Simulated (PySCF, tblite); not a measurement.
# C₅H₃BrN₄: geometry, infrared bands and NMR shifts

What infrared bands and NMR shifts should C₅H₃BrN₄ (`Cc1nnc(Br)c(C#N)n1`) show?

The runs use tblite 0.8.0 and PySCF 2.14.0, with density-fitted response routines of our own; the level of theory stands in each step. All values are computed, except where a source is named. Atoms count from 0, in the outputs and in this text.

## Step 1: The molecule as given

13 atoms, charge 0, multiplicity 1; geometry from: force field or distance geometry start.

Bonds of the start (Å): C0–C1 1.48, C1–N2 1.36, N2–N3 1.35, N3–C4 1.34, C4–Br5 1.89, C4–C6 1.38, C6–C7 1.44, C7–N8 1.16, C6–N9 1.36, N9–C1 1.34, C0–H10 1.10, C0–H11 1.09, C0–H12 1.11.

## Step 2: Optimising the geometry with GFN2-xTB

The job: settings as JSON, then the geometry in Å.

```
{"job": {"kind": "relax", "xc": "GFN2-xTB", "basis": "xTB"}, "charge": 0, "multiplicity": 1}
C     -2.339000     0.388500    -0.319400
C     -0.960900    -0.094100    -0.089900
N     -0.760700    -1.431000     0.072100
N      0.491600    -1.911200     0.252100
C      1.530000    -1.065300     0.296300
Br     3.251300    -1.796900     0.554500
C      1.291000     0.286900     0.118500
C      2.350600     1.258100     0.141400
N      3.215200     2.024800     0.152800
N      0.041200     0.797300    -0.065000
H     -2.467300     1.413100     0.048900
H     -2.569100     0.372900    -1.388600
H     -3.078100    -0.242700     0.208600
```

The run is started by

```bash
OMP_NUM_THREADS=1 python probes_run.py task.json out
```

One launch serves the whole session: the jobs run in the order shown.

Log:

```text
step      E/eV     max force
  0    -759.58246    2.374
  1    -759.72820    3.676
  2    -759.67275    4.546
  3    -759.78973    0.605
  4    -759.79895    0.332
  5    -759.80868    0.495
  6    -759.82008    0.341
  7    -759.82342    0.142
  8    -759.82652    0.143
  9    -759.82761    0.126
 10    -759.82806    0.062
 11    -759.82828    0.045
 12    -759.82844    0.045
 13    -759.82851    0.032
 14    -759.82856    0.019
 15    -759.82861    0.038
 16    -759.82868    0.050
 17    -759.82875    0.044
 18    -759.82882    0.025
 19    -759.82889    0.026
 20    -759.82897    0.037
 21    -759.82904    0.037
 22    -759.82909    0.020
 23    -759.82912    0.016
 24    -759.82915    0.026
 25    -759.82919    0.030
 26    -759.82922    0.019
 27    -759.82924    0.009
```

Along the way: (the energy doesn't fall at every step)

```csv
step,energy from step 0 (eV),largest force (eV/Å)
0,0.0000,2.3743
1,-0.1457,3.6758
2,-0.0903,4.5465
3,-0.2073,0.6047
4,-0.2165,0.3321
5,-0.2262,0.4952
6,-0.2376,0.3407
7,-0.2410,0.1424
8,-0.2441,0.1427
9,-0.2452,0.1263
10,-0.2456,0.0616
11,-0.2458,0.0446
12,-0.2460,0.0445
13,-0.2461,0.0316
14,-0.2461,0.0191
15,-0.2462,0.0378
16,-0.2462,0.0505
17,-0.2463,0.0437
18,-0.2464,0.0248
19,-0.2464,0.0260
20,-0.2465,0.0375
21,-0.2466,0.0367
22,-0.2466,0.0202
23,-0.2467,0.0155
24,-0.2467,0.0262
25,-0.2467,0.0297
26,-0.2468,0.0192
27,-0.2468,0.0093
```

Close pairs (by a distance rule), those that changed most:

```csv
bond,before (Å),after (Å),change (Å)
N2–N3,1.353,1.294,-0.059
C6–N9,1.362,1.321,-0.042
C1–N2,1.361,1.329,-0.033
C4–C6,1.385,1.413,+0.029
N3–C4,1.340,1.316,-0.024
C0–H12,1.106,1.086,-0.020
C6–C7,1.438,1.422,-0.016
C7–N8,1.156,1.144,-0.012
```

The final coordinates are the input of the step that follows.

## Step 3: Harmonic vibrations with GFN2-xTB

The job: settings as JSON, then the geometry in Å.

```
{"job": {"kind": "ir", "xc": "GFN2-xTB", "basis": "xTB"}, "charge": 0, "multiplicity": 1}
C     -2.326790     0.369865    -0.304924
C     -0.941084    -0.109636    -0.086349
N     -0.749320    -1.413449     0.081817
N      0.449841    -1.868189     0.257067
C      1.474198    -1.041483     0.276433
Br     3.181165    -1.792520     0.541415
C      1.272226     0.347348     0.111166
C      2.351173     1.272454     0.139362
N      3.242783     1.988887     0.166568
N      0.042489     0.792386    -0.072806
H     -2.425784     1.392227     0.047804
H     -2.546355     0.351976    -1.372194
H     -3.028930    -0.289379     0.196911
```

Log:

```text
mode    cm-1     km/mol
  1     -13.4      1.05
  2      16.5      3.27
  3      97.6      2.90
  4     124.6      3.00
  5     192.4      3.46
  6     280.0      0.32
  7     288.5     20.64
  8     314.5      0.31
  9     332.1     10.58
 10     386.8     10.17
 11     484.5      1.48
 12     552.4      1.42
 13     613.2      2.37
 14     627.4      2.78
 15     721.1      1.98
 16     742.0      1.24
 17     973.0      4.23
 18    1006.1     22.68
 19    1012.9      7.10
 20    1061.3     72.83
 21    1140.5     40.00
 22    1253.4     39.78
 23    1331.0    136.15
 24    1370.0     40.02
 25    1388.9    131.33
 26    1433.7     10.23
 27    1436.6     19.05
 28    1468.2      8.38
 29    1489.2     33.05
 30    2374.1     56.43
 31    3008.8      1.17
 32    3054.6      0.55
 33    3067.0      3.70
```

Which atoms move in the most intense modes:

```csv
cm⁻¹,km/mol,atoms
1061,72.8,"C4 43 %, N2 25 %, N9 23 %"
1140,40.0,"N2 26 %, N3 21 %, C6 18 %, C1 12 %"
1253,39.8,"C6 31 %, C4 27 %, N3 25 %"
1331,136.2,"C1 41 %, N3 16 %"
1370,40.0,"C6 21 %, C1 14 %, H12 13 %, N2 11 %"
1389,131.3,"C0 22 %, H11 21 %, C1 17 %, H12 15 %"
1489,33.0,"C6 33 %, N9 21 %, N2 17 %, C1 16 %"
2374,56.4,"C7 60 %, N8 40 %"
```

## Step 4: Shielding tensors: PBE0/pcSseg-1

The job, as its differences from that of step 3:

```diff
@@ -1,2 +1,2 @@
-{"job": {"kind": "ir", "xc": "GFN2-xTB", "basis": "xTB"}, "charge": 0, "multiplicity": 1}
+{"job": {"kind": "nmr", "xc": "PBE0", "basis": "pcSseg-1"}, "charge": 0, "multiplicity": 1}
 C     -2.326790     0.369865    -0.304924
```

With the program's defaults for keys left out, this is: GIAO PBE0/pcSseg-1 NMR shielding, non-relativistic, gas phase.

Log:

```text
coarse grid: 61128 points
cycle   1  E = -2984.2318827086  dE =  8.269e-01  |g| = 9.203e-01  |ddm| = 4.043e+00
cycle   2  E = -2983.9547645470  dE =  2.771e-01  |g| = 1.311e+00  |ddm| = 1.927e+00
cycle   3  E = -2984.2796317792  dE = -3.249e-01  |g| = 5.097e-01  |ddm| = 1.605e+00
cycle   4  E = -2984.3317000627  dE = -5.207e-02  |g| = 1.048e-01  |ddm| = 3.981e-01
cycle   5  E = -2984.3333711569  dE = -1.671e-03  |g| = 5.124e-02  |ddm| = 1.187e-01
cycle   6  E = -2984.3339132092  dE = -5.421e-04  |g| = 1.293e-02  |ddm| = 5.034e-02
cycle   7  E = -2984.3339484704  dE = -3.526e-05  |g| = 4.845e-03  |ddm| = 1.443e-02
cycle   8  E = -2984.3339530563  dE = -4.586e-06  |g| = 1.207e-03  |ddm| = 4.972e-03
final grid: 129200 points
cycle   9  E = -2984.3339657941  dE =  6.463e-07  |g| = 2.086e-03  |ddm| = 3.302e-03
cycle  10  E = -2984.3339628751  dE =  2.919e-06  |g| = 4.131e-03  |ddm| = 5.631e-03
cycle  11  E = -2984.3339667135  dE = -3.838e-06  |g| = 5.331e-04  |ddm| = 3.935e-03
cycle  12  E = -2984.3339667757  dE = -6.228e-08  |g| = 8.735e-05  |ddm| = 4.392e-04
cycle  13  E = -2984.3339667773  dE = -1.580e-09  |g| = 1.853e-05  |ddm| = 6.933e-05
cycle  14  E = -2984.3339667774  dE = -7.731e-11  |g| = 5.498e-06  |ddm| = 2.008e-05
converged SCF energy = -2984.3339667774

GIAO shielding tensors (ppm)
atom      isotropic    diamagn.    paramagn.     s11        s22        s33       span
  0 C      161.205     245.366     -84.161    142.442    154.629    186.542     44.100
  1 C       15.552     254.664    -239.112    -80.555     -8.438    135.650    216.205
  2 N     -193.221     324.512    -517.733   -603.362   -180.972    204.672    808.034
  3 N     -227.161     320.034    -547.194   -686.834   -211.988    217.340    904.174
  4 C       12.771     250.026    -237.255    -90.132     35.871     92.575    182.706
  5 Br    1888.400    3119.156   -1230.756   1372.221   1522.259   2770.720   1398.499
  6 C       45.824     252.543    -206.719    -67.435     72.968    131.939    199.374
  7 C       68.262     257.959    -189.696    -45.830    -38.660    289.277    335.107
  8 N      -74.551     339.493    -414.044   -241.396   -211.274    229.016    470.412
  9 N      -69.105     332.000    -401.105   -356.379   -121.367    270.433    626.812
 10 H       28.784      27.852       0.931     24.385     28.267     33.699      9.314
 11 H       28.392      26.849       1.542     25.679     26.067     33.429      7.750
 12 H       28.326      27.150       1.176     24.381     26.654     33.942      9.560
```

Wall time 81 s (1 thread of Arm Neoverse N1, shared host); peak memory 1 GiB.

The references, computed at this level on geometries of the same kind, shield at (ppm): 1H TMS 31.72, 13C TMS 186.9, 15N NH3 267.7, 79Br HBr 2622. Their shielding less the atom's gives the shift. The references are single molecules in the gas phase, so shifts against H2O, NH3, PH3, H3PO4 or CFCl3 are not on the usual liquid scales and can be off by tens of ppm. Atoms listed in one row are averaged.

```csv
atoms,environment,σ (ppm),δ (ppm),δ scaled to CDCl3
C4,aromatic carbon bearing bromine,12.8,174.2,153.2
C1,substituted aromatic carbon next to a ring nitrogen,15.6,171.4,165.3
C6,substituted aromatic carbon next to a ring nitrogen,45.8,141.1,135.8
C7,nitrile carbon,68.3,118.7,113.9
C0,methyl carbon on an aromatic ring,161.2,25.7,23.2
"H10, H11, H12",hydrogen on a methyl carbon on an aromatic ring,28.50,3.22,3.14
N3,pyridine-type ring nitrogen,-227.2,494.9,–
N2,pyridine-type ring nitrogen,-193.2,460.9,–
N8,nitrile nitrogen,-74.6,342.3,–
N9,pyridine-type ring nitrogen,-69.1,336.8,–
Br5,bromine bonded to C,1888,734,–
```

The scaled column applies a straight-line fit of computed shieldings to shifts measured in CDCl3, with any fitted terms for Cl, Br or S neighbours (root-mean-square error 0.16 ppm for H, 1.9 ppm for C).

Charges from the same density, by scheme (e):

```csv
atoms,Mulliken,IAO,Hirshfeld,ESP fit
C0,-0.14,-0.44,-0.11,-0.80
C1,0.18,0.25,0.14,1.11
N2,-0.23,-0.16,-0.09,-0.51
N3,-0.18,-0.11,-0.08,-0.05
C4,0.13,0.02,0.05,-0.19
Br5,0.01,0.09,0.04,0.05
C6,0.21,0.10,0.08,0.80
C7,0.16,0.14,0.07,0.05
N8,-0.19,-0.17,-0.17,-0.30
N9,-0.41,-0.25,-0.12,-0.78
```

Mayer bond orders: C0–C1 1.04, C1–N2 1.42, N2–N3 1.35, N3–C4 1.46, C4–Br5 1.10, C4–C6 1.13, C6–C7 1.01, C7–N8 3.01, C6–N9 1.50, N9–C1 1.37.

Ring of atoms C1, N2, N3, C4, C6, N9: NICS(0) -4.0, NICS(1) -10.4, NICS(1)zz -22.9 ppm (means of both faces).

Orbitals, density, ELF and potential are computed afterwards from the orbital file.

Frontier orbitals at PBE0/pcSseg-1, with the share of their density that lies nearest to each atom:

```csv
orbital,energy (eV),lies on
HOMO,-7.75,"N2, N3 about 33 % each; N9 15 %; C1, C4 about 6 % each"
LUMO,-3.36,"C6 22 %; N2, N9 about 20 % each; N3, N8 about 13 % each"
```

ELF in a plane through or near 10 of the atoms.

Values, 10 rows by 14 columns:
```
0.00 0.00 0.00 0.00 0.00 0.00 0.00 0.00 0.00 0.00 0.00 0.00 0.00 0.00
0.00 0.00 0.20 0.45 0.16 0.01 0.00 0.00 0.00 0.00 0.00 0.00 0.00 0.00
0.00 0.13 0.91 0.93 0.63 0.30 0.01 0.26 0.01 0.02 0.04 0.00 0.00 0.00
0.00 0.10 0.76 0.65 0.26 0.56 0.34 0.96 0.15 0.85 0.94 0.09 0.00 0.00
0.00 0.00 0.09 0.55 0.60 0.70 0.84 0.31 0.23 0.63 0.71 0.09 0.00 0.00
0.00 0.12 0.54 0.39 0.11 0.93 0.31 0.50 0.54 0.71 0.89 0.66 0.01 0.00
0.00 0.31 0.82 0.40 0.82 0.13 0.78 0.64 0.60 0.06 0.60 0.55 0.00 0.00
0.00 0.09 0.68 0.30 0.66 0.21 0.84 0.40 0.94 0.76 0.00 0.00 0.00 0.00
0.00 0.01 0.34 0.74 0.44 0.06 0.87 0.10 0.05 0.02 0.00 0.00 0.00 0.00
0.00 0.00 0.00 0.01 0.00 0.00 0.00 0.00 0.00 0.00 0.00 0.00 0.00 0.00
```
The map spans 11.8 Å across and 9.4 Å up, centred on the molecule. Atoms in the plane (x, y in Å): C0 (2.4, 0.3), C1 (0.9, -0.1), N2 (0.7, -1.4), N3 (-0.5, -1.9), C4 (-1.5, -1.0), Br5 (-3.3, -1.7), C6 (-1.3, 0.4), C7 (-2.3, 1.4), N8 (-3.2, 2.1), N9 (0.0, 0.8).

On the surface of density 0.002 e/bohr³ the electrostatic potential runs from -1.32 V near N8 to 1.39 V near C1.

## Step 5: Results

| quantity | value |
| --- | --- |
| strongest single infrared mode (GFN2-xTB) | 1331 cm⁻¹, 136 km/mol |
| zero-point energy (GFN2-xTB) | 48.1 kcal/mol |
| 13C shifts against TMS (PBE0/pcSseg-1) | 174.2, 171.4, 141.1, 118.7, 25.7 ppm |
| 1H shifts against TMS (PBE0/pcSseg-1, means over atoms taken as alike) | 3.22 ppm |
| 15N shifts against NH3 (PBE0/pcSseg-1) | 494.9, 460.9, 342.3, 336.8 ppm |
| 79Br shifts against HBr (PBE0/pcSseg-1) | 734 ppm |
| surface potential, least and greatest | -1.32 V and 1.39 V |

**Reading.** Relaxing lowered the energy by 0.247 eV in 27 steps; the close pair that moved most is N2–N3, from 1.353 to 1.294 Å. The lowest mode is slightly imaginary (13i cm⁻¹), a soft motion within the noise of the Hessian, so the minimum is not strictly shown. The strongest single mode, at 1331 cm⁻¹, is spread over many atoms; the largest shares are those of C1, N3. Unscaled tight-binding wavenumbers are off by several per cent, some by more. Its intensities can rank the bands wrongly. C4 stands next to heavy halogen, whose spin-orbit shielding this run leaves out, so the computed shift lies too far downfield, most of all for carbon beside Br or I. At PBE0/pcSseg-1: Shielding is most anisotropic at Br5 (span 1398 ppm, paramagnetic term -1231 ppm). NICS(1)zz of -23 ppm above the planar ring from C1 marks a diatropic (aromatic) ring current. At PBE0/pcSseg-1, counted by nearest atom on the grid, the HOMO lies on N2, N3 about 33 % each; N9 15 %, the LUMO on C6 22 %; N2, N9 about 20 % each. Spin-orbit coupling is left out, which matters for shieldings and couplings at and beside the heavy atoms.
